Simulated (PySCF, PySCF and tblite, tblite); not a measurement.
# C₅H₁₁GeN: telling isomers apart by computed NMR, part 2 of 4

PySCF and tblite. Atoms count from 0.

### Step 6. Shieldings, isomer A, conformer 2: KT2/pcSseg-1 in tetrahydrofuran

The job: settings as JSON, then the geometry in Å.

```
{"job": {"xc": "KT2", "basis": "pcSseg-1", "solvent": "tetrahydrofuran", "kind": "nmr", "pop": false}, "charge": 0, "multiplicity": 1}
C     -2.052194     1.456488     0.884112
C     -0.921965     1.002322     0.355514
C     -0.732329    -0.332893    -0.216648
C     -1.810832    -1.353028     0.009162
N      0.276115    -0.721947    -0.886102
C      1.391392     0.091185    -1.213778
Ge     2.782926    -0.229747     0.164951
H     -2.116363     2.445726     1.306740
H     -2.956477     0.873010     0.909428
H     -0.048930     1.644078     0.359182
H     -2.726538    -1.049620    -0.495351
H     -2.020218    -1.458246     1.071591
H     -1.486429    -2.308023    -0.392721
H      1.182746     1.162468    -1.321023
H      1.786316    -0.271812    -2.167871
H      3.039023    -1.689038     0.322474
H      2.335032     0.295648     1.494725
H      4.069965     0.449747    -0.196044
```

Output:

```text
coarse grid: 65632 points
cycle   1  E = -2341.4310821288  dE = -4.902e-02  |g| = 7.464e-01  |ddm| = 3.927e+00
cycle   2  E = -2341.3385136918  dE =  9.257e-02  |g| = 9.524e-01  |ddm| = 1.660e+00
cycle   3  E = -2341.5042801789  dE = -1.658e-01  |g| = 2.612e-01  |ddm| = 1.203e+00
cycle   4  E = -2341.5174146083  dE = -1.313e-02  |g| = 1.173e-01  |ddm| = 3.378e-01
cycle   5  E = -2341.5207459242  dE = -3.331e-03  |g| = 1.723e-02  |ddm| = 1.256e-01
cycle   6  E = -2341.5208081516  dE = -6.223e-05  |g| = 8.117e-03  |ddm| = 2.214e-02
cycle   7  E = -2341.5208239923  dE = -1.584e-05  |g| = 2.530e-03  |ddm| = 8.266e-03
cycle   8  E = -2341.5208256154  dE = -1.623e-06  |g| = 6.777e-04  |ddm| = 2.687e-03
final grid: 139168 points
cycle   9  E = -2341.5207987363  dE =  2.855e-07  |g| = 1.286e-03  |ddm| = 2.835e-03
cycle  10  E = -2341.5207968429  dE =  1.893e-06  |g| = 2.869e-03  |ddm| = 3.726e-03
cycle  11  E = -2341.5207991649  dE = -2.322e-06  |g| = 3.282e-04  |ddm| = 2.708e-03
cycle  12  E = -2341.5207991877  dE = -2.278e-08  |g| = 7.655e-05  |ddm| = 2.931e-04
cycle  13  E = -2341.5207991890  dE = -1.362e-09  |g| = 1.560e-05  |ddm| = 8.588e-05
cycle  14  E = -2341.5207991891  dE = -6.412e-11  |g| = 2.016e-06  |ddm| = 1.620e-05
converged SCF energy = -2341.5207991891

GIAO shielding tensors (ppm)
atom      isotropic    diamagn.    paramagn.     s11        s22        s33       span
  0 C       65.098     255.080    -189.983    -33.563     61.092    167.765    201.328
  1 C       64.164     258.871    -194.707    -39.011     61.582    169.921    208.932
  2 C       29.297     258.345    -229.049    -54.502     20.243    122.150    176.652
  3 C      159.282     251.382     -92.100    140.257    150.410    187.180     46.924
  4 N      -68.841     333.229    -402.070   -339.188   -101.332    233.996    573.184
  5 C      143.932     253.519    -109.587    114.003    139.289    178.504     64.502
  6 Ge    1579.452    2760.340   -1180.888   1484.186   1557.778   1696.391    212.205
  7 H       25.749      29.134      -3.384     23.709     24.853     28.686      4.977
  8 H       25.811      31.799      -5.989     23.333     24.605     29.494      6.161
  9 H       24.734      35.251     -10.517     21.780     22.064     30.359      8.578
 10 H       29.110      29.800      -0.690     25.419     28.072     33.839      8.420
 11 H       29.410      31.143      -1.733     26.327     28.234     33.670      7.343
 12 H       29.842      30.776      -0.935     26.458     29.227     33.840      7.382
 13 H       27.188      32.594      -5.406     23.498     26.644     31.422      7.925
 14 H       27.212      29.864      -2.651     23.223     26.027     32.387      9.163
 15 H       28.113      29.712      -1.599     22.145     23.177     39.019     16.874
 16 H       28.305      30.254      -1.949     21.465     24.591     38.859     17.394
 17 H       27.854      28.861      -1.006     21.594     22.123     39.846     18.252
```

Wall time 18 s (1 thread of AMD EPYC 9R14, shared host); peak memory 0.96 GiB.

In short: HOMO -5.75 eV, LUMO -2.15 eV; dipole 2.19 D.

### Step 7. Single-point energy, isomer A, conformer 2: B3LYP/def2-SVP in tetrahydrofuran

The job, as its differences from that of step 6:

```diff
@@ -1,2 +1,2 @@
-{"job": {"xc": "KT2", "basis": "pcSseg-1", "solvent": "tetrahydrofuran", "kind": "nmr", "pop": false}, "charge": 0, "multiplicity": 1}
+{"job": {"xc": "B3LYP", "basis": "def2-SVP", "solvent": "tetrahydrofuran", "kind": "sp"}, "charge": 0, "multiplicity": 1}
 C     -2.052194     1.456488     0.884112
```

Output:

```text
coarse grid: 65632 points
cycle   1  E = -2328.3991960163  dE =  5.125e-02  |g| = 5.618e-01  |ddm| = 4.424e+00
cycle   2  E = -2328.3742160581  dE =  2.498e-02  |g| = 6.740e-01  |ddm| = 1.248e+00
cycle   3  E = -2328.4550427528  dE = -8.083e-02  |g| = 1.387e-01  |ddm| = 7.554e-01
cycle   4  E = -2328.4592148218  dE = -4.172e-03  |g| = 3.872e-02  |ddm| = 1.593e-01
cycle   5  E = -2328.4595472168  dE = -3.324e-04  |g| = 6.519e-03  |ddm| = 4.569e-02
cycle   6  E = -2328.4595544717  dE = -7.255e-06  |g| = 2.928e-03  |ddm| = 9.129e-03
final grid: 139168 points
cycle   7  E = -2328.4595101450  dE =  2.904e-06  |g| = 4.433e-03  |ddm| = 7.504e-03
cycle   8  E = -2328.4595009195  dE =  9.225e-06  |g| = 7.374e-03  |ddm| = 1.124e-02
cycle   9  E = -2328.4595151587  dE = -1.424e-05  |g| = 5.708e-04  |ddm| = 7.130e-03
cycle  10  E = -2328.4595152396  dE = -8.095e-08  |g| = 3.987e-05  |ddm| = 5.237e-04
cycle  11  E = -2328.4595152400  dE = -3.911e-10  |g| = 1.192e-05  |ddm| = 5.205e-05
converged SCF energy = -2328.4595152400
```

It took 8.1 s on 1 thread of AMD EPYC 9R14, shared host; peak memory 0.85 GiB.

In short: HOMO -6.57 eV, LUMO -1.27 eV; dipole 2.20 D.

### Step 8. Shieldings, isomer A, conformer 3: KT2/pcSseg-1 in tetrahydrofuran

The job: settings as JSON, then the geometry in Å.

```
{"job": {"xc": "KT2", "basis": "pcSseg-1", "solvent": "tetrahydrofuran", "kind": "nmr", "pop": false}, "charge": 0, "multiplicity": 1}
C     -1.718484     1.498212     0.998905
C     -1.499116     0.207020     0.808475
C     -0.816166    -0.366696    -0.371015
C     -1.607078    -1.415912    -1.097108
N      0.333625    -0.081699    -0.811268
C      1.232982     0.816323    -0.168845
Ge     2.844592    -0.289519     0.161738
H     -2.245575     1.866037     1.864100
H     -1.401641     2.239433     0.282773
H     -1.863643    -0.521835     1.523056
H     -1.804375    -2.257737    -0.435020
H     -1.049077    -1.761779    -1.961843
H     -2.564709    -1.008198    -1.417871
H      0.846051     1.291066     0.740765
H      1.498738     1.600060    -0.882656
H      3.987262     0.505821     0.719461
H      3.284610    -0.937025    -1.104868
H      2.533245    -1.377254     1.139561
```

Output:

```text
coarse grid: 65632 points
cycle   1  E = -2341.4232280220  dE = -4.810e-02  |g| = 7.490e-01  |ddm| = 3.874e+00
cycle   2  E = -2341.3188886925  dE =  1.043e-01  |g| = 9.789e-01  |ddm| = 1.587e+00
cycle   3  E = -2341.4940216026  dE = -1.751e-01  |g| = 2.915e-01  |ddm| = 1.182e+00
cycle   4  E = -2341.5117792453  dE = -1.776e-02  |g| = 1.036e-01  |ddm| = 3.325e-01
cycle   5  E = -2341.5142282051  dE = -2.449e-03  |g| = 1.784e-02  |ddm| = 1.079e-01
cycle   6  E = -2341.5142950940  dE = -6.689e-05  |g| = 7.588e-03  |ddm| = 2.234e-02
cycle   7  E = -2341.5143087495  dE = -1.366e-05  |g| = 2.568e-03  |ddm| = 8.110e-03
cycle   8  E = -2341.5143104824  dE = -1.733e-06  |g| = 6.306e-04  |ddm| = 2.507e-03
final grid: 139168 points
cycle   9  E = -2341.5143134380  dE =  1.976e-07  |g| = 1.175e-03  |ddm| = 2.746e-03
cycle  10  E = -2341.5143119274  dE =  1.511e-06  |g| = 2.612e-03  |ddm| = 3.081e-03
cycle  11  E = -2341.5143137918  dE = -1.864e-06  |g| = 2.899e-04  |ddm| = 2.206e-03
cycle  12  E = -2341.5143138097  dE = -1.790e-08  |g| = 6.008e-05  |ddm| = 2.375e-04
cycle  13  E = -2341.5143138105  dE = -8.213e-10  |g| = 1.467e-05  |ddm| = 7.092e-05
converged SCF energy = -2341.5143138105

GIAO shielding tensors (ppm)
atom      isotropic    diamagn.    paramagn.     s11        s22        s33       span
  0 C       66.510     255.816    -189.306    -31.374     63.858    167.045    198.418
  1 C       57.421     261.304    -203.884    -45.144     71.050    146.356    191.501
  2 C       25.524     256.607    -231.083    -54.331     17.100    113.803    168.135
  3 C      154.543     251.504     -96.961    132.592    142.688    188.351     55.759
  4 N      -58.715     333.913    -392.629   -317.884    -93.284    235.022    552.906
  5 C      139.738     253.112    -113.374    107.790    132.539    178.886     71.096
  6 Ge    1579.735    2759.569   -1179.834   1489.867   1548.700   1700.638    210.771
  7 H       25.814      29.169      -3.356     23.017     25.781     28.643      5.626
  8 H       26.262      32.986      -6.724     22.423     25.967     30.396      7.973
  9 H       25.565      32.363      -6.798     24.504     24.835     27.355      2.850
 10 H       29.302      29.916      -0.614     26.673     27.727     33.506      6.833
 11 H       29.804      30.925      -1.120     26.473     28.844     34.095      7.622
 12 H       29.500      29.137       0.362     26.234     28.196     34.069      7.834
 13 H       27.017      33.642      -6.626     22.096     27.144     31.810      9.715
 14 H       27.459      30.835      -3.376     23.487     26.429     32.463      8.976
 15 H       27.856      28.773      -0.917     21.436     22.307     39.825     18.389
 16 H       28.083      29.596      -1.513     22.200     23.079     38.969     16.769
 17 H       28.579      29.949      -1.370     22.026     24.371     39.340     17.314
```

It took 21 s on 1 thread of AMD EPYC 9R14, shared host; peak memory 0.99 GiB.

Key values: HOMO -5.70 eV, LUMO -1.67 eV; dipole 2.44 D.

### Step 9. Single-point energy, isomer A, conformer 3: B3LYP/def2-SVP in tetrahydrofuran

The job, as its differences from that of step 8:

```diff
@@ -1,2 +1,2 @@
-{"job": {"xc": "KT2", "basis": "pcSseg-1", "solvent": "tetrahydrofuran", "kind": "nmr", "pop": false}, "charge": 0, "multiplicity": 1}
+{"job": {"xc": "B3LYP", "basis": "def2-SVP", "solvent": "tetrahydrofuran", "kind": "sp"}, "charge": 0, "multiplicity": 1}
 C     -1.718484     1.498212     0.998905
```

Output:

```text
coarse grid: 65632 points
cycle   1  E = -2328.3929325509  dE =  5.180e-02  |g| = 5.640e-01  |ddm| = 4.363e+00
cycle   2  E = -2328.3607015526  dE =  3.223e-02  |g| = 6.980e-01  |ddm| = 1.304e+00
cycle   3  E = -2328.4484356978  dE = -8.773e-02  |g| = 1.563e-01  |ddm| = 8.146e-01
cycle   4  E = -2328.4538397495  dE = -5.404e-03  |g| = 3.549e-02  |ddm| = 1.701e-01
cycle   5  E = -2328.4541073155  dE = -2.676e-04  |g| = 7.112e-03  |ddm| = 4.208e-02
cycle   6  E = -2328.4541164953  dE = -9.180e-06  |g| = 2.926e-03  |ddm| = 9.257e-03
final grid: 139168 points
cycle   7  E = -2328.4541272952  dE =  2.550e-06  |g| = 4.288e-03  |ddm| = 6.815e-03
cycle   8  E = -2328.4541195660  dE =  7.729e-06  |g| = 6.888e-03  |ddm| = 9.872e-03
cycle   9  E = -2328.4541320181  dE = -1.245e-05  |g| = 5.665e-04  |ddm| = 6.288e-03
cycle  10  E = -2328.4541320994  dE = -8.133e-08  |g| = 7.029e-05  |ddm| = 5.779e-04
cycle  11  E = -2328.4541321006  dE = -1.131e-09  |g| = 2.009e-05  |ddm| = 8.172e-05
cycle  12  E = -2328.4541321006  dE = -8.504e-11  |g| = 6.469e-06  |ddm| = 2.500e-05
converged SCF energy = -2328.4541321006
```

It took 10 s on 1 thread of AMD EPYC 9R14, shared host; peak memory 0.92 GiB.

Key values: HOMO -6.50 eV, LUMO -0.72 eV; dipole 2.53 D.

### Step 10. Averages, isomer A: properties at KT2/pcSseg-1 in tetrahydrofuran

The job: settings as JSON, then the geometry in Å.

```
{"job": {"study": "conf", "smiles": "C=C/C(C)=N\\[CH2][GeH3]", "search": {"seed": 5527, "n_embed": 90, "ff_keep": 18, "window": 2.5, "nmax": 5, "temps": [250, 298.15, 350], "t_ref": 298.15, "order": 0.0005}, "level": {"nmr": {"xc": "KT2", "basis": "pcSseg-1", "solvent": "tetrahydrofuran"}, "sp": {"xc": "B3LYP", "basis": "def2-SVP", "solvent": "tetrahydrofuran"}}, "kind": "conf"}, "charge": 0, "multiplicity": 1}
C     -2.052194     1.456488     0.884112
C     -0.921965     1.002322     0.355514
C     -0.732329    -0.332893    -0.216648
C     -1.810832    -1.353028     0.009162
N      0.276115    -0.721947    -0.886102
C      1.391392     0.091185    -1.213778
Ge     2.782926    -0.229747     0.164951
H     -2.116363     2.445726     1.306740
H     -2.956477     0.873010     0.909428
H     -0.048930     1.644078     0.359182
H     -2.726538    -1.049620    -0.495351
H     -2.020218    -1.458246     1.071591
H     -1.486429    -2.308023    -0.392721
H      1.182746     1.162468    -1.321023
H      1.786316    -0.271812    -2.167871
H      3.039023    -1.689038     0.322474
H      2.335032     0.295648     1.494725
H      4.069965     0.449747    -0.196044
```

Output:

```text
conformer  sym    E(xTB)   E(DFT)   G(298.15 K)  weight  dipole/D
    1     C1      0.050    2.469    2.398   0.0171    2.253
    2     C1      0.000    0.000    0.000   0.9792    2.197
    3     C1      1.038    3.716    3.301   0.0037    2.532

mean shielding (ppm) by class
class atoms           250 K   298.15 K      350 K
  0 C  0             65.107      65.12     65.142
  1 C  1             64.115     64.048     63.934
  2 C  2             29.281     29.258     29.216
  3 C  3            159.239    159.182    159.086
  4 N  4            -68.759    -68.645    -68.457
  5 C  5            143.903    143.863    143.795
  6 Ge 6           1579.396   1579.327   1579.223
  7 H  7             25.749     25.749      25.75
  8 H  8             25.814      25.82     25.828
  9 H  9             24.741     24.751     24.768
 10 H  10,11,12      29.454     29.455     29.457
 11 H  13,14         27.201     27.202     27.203
 12 H  15,16,17       28.09      28.09     28.089
```

The search (ETKDG and KDG, UFF, GFN2-xTB) embedded 90 structures, kept 5 distinct ones after the force field and 3 after xTB; 3 were carried on (window 2.5 kcal/mol at the search's own energies). Energies: B3LYP/def2-SVP in tetrahydrofuran with D3(BJ).

Conformer by conformer (298 K):

```
no.  group  mirror pair  ΔE xTB  ΔE DFT    ΔG  weight (%)  μ (D)  C0–C1–C2–N4 (°)  C2–N4–C5–Ge6 (°)     A, B, C (GHz)
  1     C1          yes    0.05    2.47  2.40         1.7   2.25               50              -111  3.12, 0.88, 0.76
  2     C1          yes    0.00    0.00  0.00        97.9   2.20              170                95  3.53, 0.78, 0.71
  3     C1          yes    1.04    3.72  3.30         0.4   2.53               56               122  3.32, 0.79, 0.69
```

Energies in kcal/mol. ΔG holds xTB vibrations and rotation, symmetry numbers and mirror pairs.

Weights (%) by temperature:

```
no.  250 K  298 K  350 K
  2   99.1   97.9   95.9
  1    0.8    1.7    3.1
  3    0.1    0.4    0.9
```

Other ways of weighting, at the same temperature:

```
                                  scheme    2   1   3  mean μ (D)
                         DFT free energy   98   2   0        2.20
            DFT energy, symmetry counted   98   2   0        2.20
                        DFT energy alone   98   2   0        2.20
            xTB energy, symmetry counted   48  44   8        2.25
                         xTB free energy   42  43  15        2.27
                   lowest conformer only  100   0   0        2.20
                           equal weights   33  33  33        2.33
conformers found from three starts alone  100   0   0        2.20
```

Shifts against references run at the same level (¹³C TMS 186.3, ¹H TMS 31.60 ppm of shielding), by class of atoms, at 298 K:

```
        atoms                                environment      no. 2      no. 1      no. 3    average
           C2                                 C=N carbon      157.0      158.5      160.8      157.0
           C1                                  alkene CH      122.1      127.5      128.9      122.3
           C0                       terminal =CH2 carbon      121.2      120.2      119.8      121.2
           C5                 sp3 CH2 bonded to Ge and N       42.4       45.5       46.6       42.4
           C3                              methyl carbon       27.0       31.9       31.8       27.1
           H9                   hydrogen on an alkene CH       6.87       6.04       6.04       6.85
           H7         hydrogen on a terminal =CH2 carbon       5.85       5.86       5.79       5.85
           H8         hydrogen on a terminal =CH2 carbon       5.79       5.37       5.34       5.78
     H13, H14  hydrogen on an sp3 CH2 bonded to Ge and N       4.40       4.31       4.36       4.40
H15, H16, H17        hydrogen on a germanium bonded to C       3.51       3.59       3.43       3.51
H10, H11, H12                hydrogen on a methyl carbon       2.15       2.08       2.07       2.15
           N4                             imine nitrogen  -68.8 (σ)  -59.6 (σ)  -58.7 (σ)  -68.6 (σ)
          Ge6                 germanium bonded to C, 3 H   1579 (σ)   1572 (σ)   1580 (σ)   1579 (σ)
```

Effective distances for nuclear Overhauser effects, ⟨r⁻⁶⟩^(−1/6) over all pairs of two classes (Å): H7···H8 1.83; H9···H13 2.39; H7···H9 2.41; H8···H10 2.61; H8···H9 3.06; H13···H15 3.28; H9···H15 3.47; H9···H10 3.86.

(Part 2 of 4 ends here.)
